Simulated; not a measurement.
# Filling a hard-walled sphere of radius 1.59 bohr*, with a point charge of +1 at the centre, 11 to 24 electrons, part 3 of 3

a radial solver, non-relativistic spin-polarised Kohn-Sham, PBE, spherically averaged shells. The steps go on from the part before.

### 14 Electron number 23

Next run: add 1f up. Settings of this run:

```ini
kind = hard wall
xc = PBE
radius = 1.59  # bohr
z = 1  # e
electrons = 23
background = 0  # e
configuration = 1s2 1p6 1d10 2s2 1f(up 3, down 0)
```

Results of the run (chosen fields of its result record, rounded):

```text
{
  "status": "converged",
  "energy_total [hartree]": 323.974397,
  "energy_kinetic [hartree]": 143.5346,
  "energy_external [hartree]": -25.31993,
  "energy_hartree [hartree]": 229.1313,
  "energy_xc [hartree]": -23.37157,
  "energy_background [hartree]": 0.0,
  "orbitals [level, occupation, hartree, mean radius in bohr]": [
    ["1s up", 1, 20.4965, 0.937607],
    ["1p up", 3, 21.9322, 1.03839],
    ["1d up", 5, 24.021, 1.09671],
    ["2s up", 1, 26.0365, 0.713841],
    ["1f up", 3, 26.7227, 1.13948],
    ["1s down", 1, 20.5718, 0.932725],
    ["1p down", 3, 22.0247, 1.03626],
    ["1d down", 5, 24.1232, 1.09558],
    ["2s down", 1, 26.0751, 0.716474]
  ],
  "r2_mean [bohr^2]": 1.153558,
  "mag [bohr magneton]": 3,
  "err": 8.6e-10
}
```

Next run: add 1f down. Changed: configuration = 1s2 1p6 1d10 2s2 1f(up 2, down 1).

Result:

```text
{
  "status": "converged",
  "energy_total [hartree]": 324.046468,
  "energy_kinetic [hartree]": 143.5363,
  "energy_external [hartree]": -25.31926,
  "energy_hartree [hartree]": 229.1283,
  "energy_xc [hartree]": -23.29888,
  "energy_background [hartree]": 0.0,
  "orbitals [level, occupation, hartree, mean radius in bohr]": [
    ["1s up", 1, 20.52, 0.936116],
    ["1p up", 3, 21.961, 1.03776],
    ["1d up", 5, 24.0527, 1.09638],
    ["2s up", 1, 26.048, 0.714633],
    ["1f up", 2, 26.7562, 1.13931],
    ["1s down", 1, 20.5451, 0.9345],
    ["1p down", 3, 21.9917, 1.03706],
    ["1d down", 5, 24.0866, 1.09601],
    ["2s down", 1, 26.0607, 0.715503],
    ["1f down", 1, 26.7921, 1.1391]
  ],
  "r2_mean [bohr^2]": 1.153589,
  "mag [bohr magneton]": 1,
  "err": 1.7e-09
}
```

Next run: add 1g up. Changed: configuration = 1s2 1p6 1d10 2s2 1f(up 2, down 0) 1g(up 1, down 0).

Result:

```text
{
  "status": "converged",
  "energy_total [hartree]": 327.245733,
  "energy_kinetic [hartree]": 147.0407,
  "energy_external [hartree]": -25.29551,
  "energy_hartree [hartree]": 228.859,
  "energy_xc [hartree]": -23.35848,
  "energy_background [hartree]": 0.0,
  "orbitals [level, occupation, hartree, mean radius in bohr]": [
    ["1s up", 1, 20.4834, 0.937025],
    ["1p up", 3, 21.9211, 1.03818],
    ["1d up", 5, 24.0109, 1.09661],
    ["2s up", 1, 26.0173, 0.714084],
    ["1f up", 2, 26.7132, 1.13943],
    ["1g up", 1, 29.9846, 1.17319],
    ["1s down", 1, 20.5561, 0.93185],
    ["1p down", 3, 22.0121, 1.03576],
    ["1d down", 5, 24.1129, 1.09525],
    ["2s down", 1, 26.0573, 0.716921]
  ],
  "r2_mean [bohr^2]": 1.156281,
  "mag [bohr magneton]": 3,
  "err": 8.7e-10
}
```

Next run: move 1f up to 1f down: the same state as a run above.

Next run: move 2s down to 1f up. Changed: configuration = 1s2 1p6 1d10 2s(up 1, down 0) 1f(up 4, down 0).

Result:

```text
{
  "status": "converged",
  "energy_total [hartree]": 324.673276,
  "energy_kinetic [hartree]": 145.2368,
  "energy_external [hartree]": -24.22557,
  "energy_hartree [hartree]": 227.2386,
  "energy_xc [hartree]": -23.57649,
  "energy_background [hartree]": 0.0,
  "orbitals [level, occupation, hartree, mean radius in bohr]": [
    ["1s up", 1, 20.3236, 0.917229],
    ["1p up", 3, 21.8318, 1.0326],
    ["1d up", 5, 23.9472, 1.0942],
    ["2s up", 1, 25.6109, 0.717042],
    ["1f up", 4, 26.6626, 1.13818],
    ["1s down", 1, 20.4886, 0.924094],
    ["1p down", 3, 21.9724, 1.03119],
    ["1d down", 5, 24.094, 1.09256]
  ],
  "r2_mean [bohr^2]": 1.174318,
  "mag [bohr magneton]": 5,
  "err": 4.4e-10
}
```

Next run: move 2s down to 1f down. Changed: configuration = 1s2 1p6 1d10 2s(up 1, down 0) 1f(up 3, down 1).

Result:

```text
{
  "status": "converged",
  "energy_total [hartree]": 324.79272,
  "energy_kinetic [hartree]": 145.2462,
  "energy_external [hartree]": -24.22309,
  "energy_hartree [hartree]": 227.227,
  "energy_xc [hartree]": -23.45739,
  "energy_background [hartree]": 0.0,
  "orbitals [level, occupation, hartree, mean radius in bohr]": [
    ["1s up", 1, 20.3445, 0.915619],
    ["1p up", 3, 21.8586, 1.03196],
    ["1d up", 5, 23.9769, 1.09389],
    ["2s up", 1, 25.6209, 0.717977],
    ["1f up", 3, 26.694, 1.13801],
    ["1s down", 1, 20.4616, 0.926045],
    ["1p down", 3, 21.9384, 1.03209],
    ["1d down", 5, 24.0559, 1.09306],
    ["1f down", 1, 26.7775, 1.13729]
  ],
  "r2_mean [bohr^2]": 1.174447,
  "mag [bohr magneton]": 3,
  "err": 7.4e-10
}
```

| candidate | configuration | above the lowest (hartree*) |
| --- | --- | --- |
| add 1f up | 1s2 1p6 1d10 2s2 1f(up 3, down 0) | lowest |
| add 1f down | 1s2 1p6 1d10 2s2 1f(up 2, down 1) | 0.0721 |
| add 1g up | 1s2 1p6 1d10 2s2 1f(up 2, down 0) 1g(up 1, down 0) | 3.27 |
| move 1f up to 1f down | 1s2 1p6 1d10 2s2 1f(up 2, down 1) | 0.0721 |
| move 2s down to 1f up | 1s2 1p6 1d10 2s(up 1, down 0) 1f(up 4, down 0) | 0.699 |
| move 2s down to 1f down | 1s2 1p6 1d10 2s(up 1, down 0) 1f(up 3, down 1) | 0.818 |

Lowest: 1s2 1p6 1d10 2s2 1f(up 3, down 0).

### 15 24 electrons

Next run: add 1f up. Settings of this run:

```ini
kind = hard wall
xc = PBE
radius = 1.59  # bohr
z = 1  # e
electrons = 24
background = 0  # e
configuration = 1s2 1p6 1d10 2s2 1f(up 4, down 0)
```

Results of the run (chosen fields of its result record, rounded):

```text
{
  "status": "converged",
  "energy_total [hartree]": 351.080513,
  "energy_kinetic [hartree]": 153.7171,
  "energy_external [hartree]": -26.17053,
  "energy_hartree [hartree]": 248.2678,
  "energy_xc [hartree]": -24.73385,
  "energy_background [hartree]": 0.0,
  "orbitals [level, occupation, hartree, mean radius in bohr]": [
    ["1s up", 1, 21.3028, 0.942319],
    ["1p up", 3, 22.7223, 1.04123],
    ["1d up", 5, 24.7987, 1.09874],
    ["2s up", 1, 26.8533, 0.711931],
    ["1f up", 4, 27.4897, 1.14103],
    ["1s down", 1, 21.4011, 0.936113],
    ["1p down", 3, 22.8424, 1.03857],
    ["1d down", 5, 24.9309, 1.09734],
    ["2s down", 1, 26.9024, 0.715242]
  ],
  "r2_mean [bohr^2]": 1.16499,
  "mag [bohr magneton]": 4,
  "err": 1.3e-09
}
```

Next run: add 1f down. Changed: configuration = 1s2 1p6 1d10 2s2 1f(up 3, down 1).

Result:

```text
{
  "status": "converged",
  "energy_total [hartree]": 351.185011,
  "energy_kinetic [hartree]": 153.7195,
  "energy_external [hartree]": -26.16963,
  "energy_hartree [hartree]": 248.2636,
  "energy_xc [hartree]": -24.6285,
  "energy_background [hartree]": 0.0,
  "orbitals [level, occupation, hartree, mean radius in bohr]": [
    ["1s up", 1, 21.3253, 0.940947],
    ["1p up", 3, 22.7496, 1.04067],
    ["1d up", 5, 24.8286, 1.09845],
    ["2s up", 1, 26.8637, 0.712645],
    ["1f up", 3, 27.5211, 1.14088],
    ["1s down", 1, 21.3742, 0.937874],
    ["1p down", 3, 22.8094, 1.03935],
    ["1d down", 5, 24.8942, 1.09777],
    ["2s down", 1, 26.888, 0.714282],
    ["1f down", 1, 27.5905, 1.1405]
  ],
  "r2_mean [bohr^2]": 1.16503,
  "mag [bohr magneton]": 2,
  "err": 1.9e-09
}
```

Next run: add 1g up. Changed: configuration = 1s2 1p6 1d10 2s2 1f(up 3, down 0) 1g(up 1, down 0).

Result:

```text
{
  "status": "converged",
  "energy_total [hartree]": 354.342438,
  "energy_kinetic [hartree]": 157.2189,
  "energy_external [hartree]": -26.1465,
  "energy_hartree [hartree]": 247.992,
  "energy_xc [hartree]": -24.72197,
  "energy_background [hartree]": 0.0,
  "orbitals [level, occupation, hartree, mean radius in bohr]": [
    ["1s up", 1, 21.2899, 0.941742],
    ["1p up", 3, 22.7115, 1.04102],
    ["1d up", 5, 24.7888, 1.09863],
    ["2s up", 1, 26.8344, 0.712164],
    ["1f up", 3, 27.4804, 1.14097],
    ["1g up", 1, 30.7425, 1.1744],
    ["1s down", 1, 21.3857, 0.935254],
    ["1p down", 3, 22.83, 1.03807],
    ["1d down", 5, 24.9207, 1.09701],
    ["2s down", 1, 26.8848, 0.715683]
  ],
  "r2_mean [bohr^2]": 1.167565,
  "mag [bohr magneton]": 4,
  "err": 1.3e-09
}
```

Next run: move 1f up to 1f down: the same state as a run above.

Next run: move 2s down to 1f up. Changed: configuration = 1s2 1p6 1d10 2s(up 1, down 0) 1f(up 5, down 0).

Result:

```text
{
  "status": "converged",
  "energy_total [hartree]": 351.720207,
  "energy_kinetic [hartree]": 155.4133,
  "energy_external [hartree]": -25.07449,
  "energy_hartree [hartree]": 246.3512,
  "energy_xc [hartree]": -24.96983,
  "energy_background [hartree]": 0.0,
  "orbitals [level, occupation, hartree, mean radius in bohr]": [
    ["1s up", 1, 21.1329, 0.922067],
    ["1p up", 3, 22.6239, 1.03545],
    ["1d up", 5, 24.7266, 1.09622],
    ["2s up", 1, 26.4258, 0.714906],
    ["1f up", 5, 27.4313, 1.13971],
    ["1s down", 1, 21.3188, 0.927563],
    ["1p down", 3, 22.7904, 1.03353],
    ["1d down", 5, 24.9017, 1.09433]
  ],
  "r2_mean [bohr^2]": 1.184997,
  "mag [bohr magneton]": 6,
  "err": 1.8e-09
}
```

Next run: move 2s down to 1f down. Changed: configuration = 1s2 1p6 1d10 2s(up 1, down 0) 1f(up 4, down 1).

Result:

```text
{
  "status": "converged",
  "energy_total [hartree]": 351.870119,
  "energy_kinetic [hartree]": 155.4233,
  "energy_external [hartree]": -25.07185,
  "energy_hartree [hartree]": 246.3387,
  "energy_xc [hartree]": -24.82006,
  "energy_background [hartree]": 0.0,
  "orbitals [level, occupation, hartree, mean radius in bohr]": [
    ["1s up", 1, 21.153, 0.920568],
    ["1p up", 3, 22.6494, 1.03487],
    ["1d up", 5, 24.7547, 1.09594],
    ["2s up", 1, 26.4349, 0.715767],
    ["1f up", 4, 27.4609, 1.13956],
    ["1s down", 1, 21.2917, 0.929499],
    ["1p down", 3, 22.7564, 1.03442],
    ["1d down", 5, 24.8636, 1.09483],
    ["1f down", 1, 27.5758, 1.13869]
  ],
  "r2_mean [bohr^2]": 1.185129,
  "mag [bohr magneton]": 4,
  "err": 1.3e-09
}
```

| candidate | configuration | above the lowest (hartree*) |
| --- | --- | --- |
| add 1f up | 1s2 1p6 1d10 2s2 1f(up 4, down 0) | lowest |
| add 1f down | 1s2 1p6 1d10 2s2 1f(up 3, down 1) | 0.104 |
| add 1g up | 1s2 1p6 1d10 2s2 1f(up 3, down 0) 1g(up 1, down 0) | 3.26 |
| move 1f up to 1f down | 1s2 1p6 1d10 2s2 1f(up 3, down 1) | 0.104 |
| move 2s down to 1f up | 1s2 1p6 1d10 2s(up 1, down 0) 1f(up 5, down 0) | 0.640 |
| move 2s down to 1f down | 1s2 1p6 1d10 2s(up 1, down 0) 1f(up 4, down 1) | 0.790 |

Lowest: 1s2 1p6 1d10 2s2 1f(up 4, down 0).

From the same record, its empty bound levels (hartree) and its density (bohr, e/bohr³):

```text
empty: [["2p up", 31.041], ["1g up", 30.751], ["2d up", 35.445], ["1f down", 27.629], ["2p down", 31.1], ["1g down", 30.896], ["2d down", 35.518]]
r: [0.04317, 0.1224, 0.2017, 0.2809, 0.3601, 0.4394, 0.5186, 0.5979, 0.6771, 0.7564, 0.8356, 0.9148, 0.9941, 1.073, 1.153, 1.232, 1.311, 1.39, 1.47, 1.549]
n: [4.81, 4.035, 3.337, 2.733, 2.24, 1.876, 1.656, 1.585, 1.657, 1.849, 2.116, 2.389, 2.586, 2.624, 2.44, 2.028, 1.445, 0.8214, 0.3082, 0.03553]
```

### 16 Collected

| N | configuration | unpaired | chemical potential (hartree*) | addition energy (hartree*) | rms radius (bohr*) |
| --- | --- | --- | --- | --- | --- |
| 11 | 1s2 1p6 1d(up 3, down 0) | 3 | 13.84 | 0.796 | 1.01 |
| 12 | 1s2 1p6 1d(up 4, down 0) | 4 | 14.63 | 0.798 | 1.02 |
| 13 | 1s2 1p6 1d(up 5, down 0) | 5 | 15.43 | 1.04 | 1.03 |
| 14 | 1s2 1p6 1d(up 5, down 1) | 4 | 16.48 | 0.773 | 1.04 |
| 15 | 1s2 1p6 1d(up 5, down 2) | 3 | 17.25 | 0.780 | 1.05 |
| 16 | 1s2 1p6 1d(up 5, down 3) | 2 | 18.03 | 0.785 | 1.05 |
| 17 | 1s2 1p6 1d(up 5, down 4) | 1 | 18.81 | 0.787 | 1.06 |
| 18 | 1s2 1p6 1d10 | 0 | 19.60 | 2.25 | 1.06 |
| 19 | 1s2 1p6 1d10 2s(up 1, down 0) | 1 | 21.85 | 1.24 | 1.06 |
| 20 | 1s2 1p6 1d10 2s2 | 0 | 23.09 | 1.72 | 1.06 |
| 21 | 1s2 1p6 1d10 2s2 1f(up 1, down 0) | 1 | 24.81 | 0.764 | 1.06 |
| 22 | 1s2 1p6 1d10 2s2 1f(up 2, down 0) | 2 | 25.57 | 0.765 | 1.07 |
| 23 | 1s2 1p6 1d10 2s2 1f(up 3, down 0) | 3 | 26.34 | 0.766 | 1.07 |
| 24 | 1s2 1p6 1d10 2s2 1f(up 4, down 0) | 4 | 27.11 | - | 1.08 |

Chemical potential E(N) - E(N-1); addition energy E(N+1) + E(N-1) - 2E(N).

Density of N = 24:

r (bohr*), 4πr² × density and a bar:
```
     0.04       0.11 
     0.16       1.21 #
     0.28       2.71 ##
     0.40       4.10 ###
     0.52       5.60 ####
     0.64       8.19 ######
     0.76      13.30 ##########
     0.88      21.72 ################
     0.99      32.12 ########################
     1.11      39.88 ##############################
     1.23      38.67 #############################
     1.35      25.79 ###################
     1.47       8.37 ######
     1.59       0.01
```

### 17 Summary of results

The summary covers parts 1 to 3.

| quantity | value |
| --- | --- |
| closed shells at N | 18 and 20 |
| largest addition energy | 2.25 hartree* at N = 18 (of N = 11 to 23) |
| most unpaired electrons | 5 at N = 13 |
| configuration at N = 24 | 1s2 1p6 1d10 2s2 1f(up 4, down 0) |

**Reading.** Shells close at N = 18 and 20; the largest second difference falls on N = 18. The largest moment in range is 5, first at N = 13: exchange favours parallel spins in open shells. Only a few candidates are tried at each count, so a lower state may have been missed.
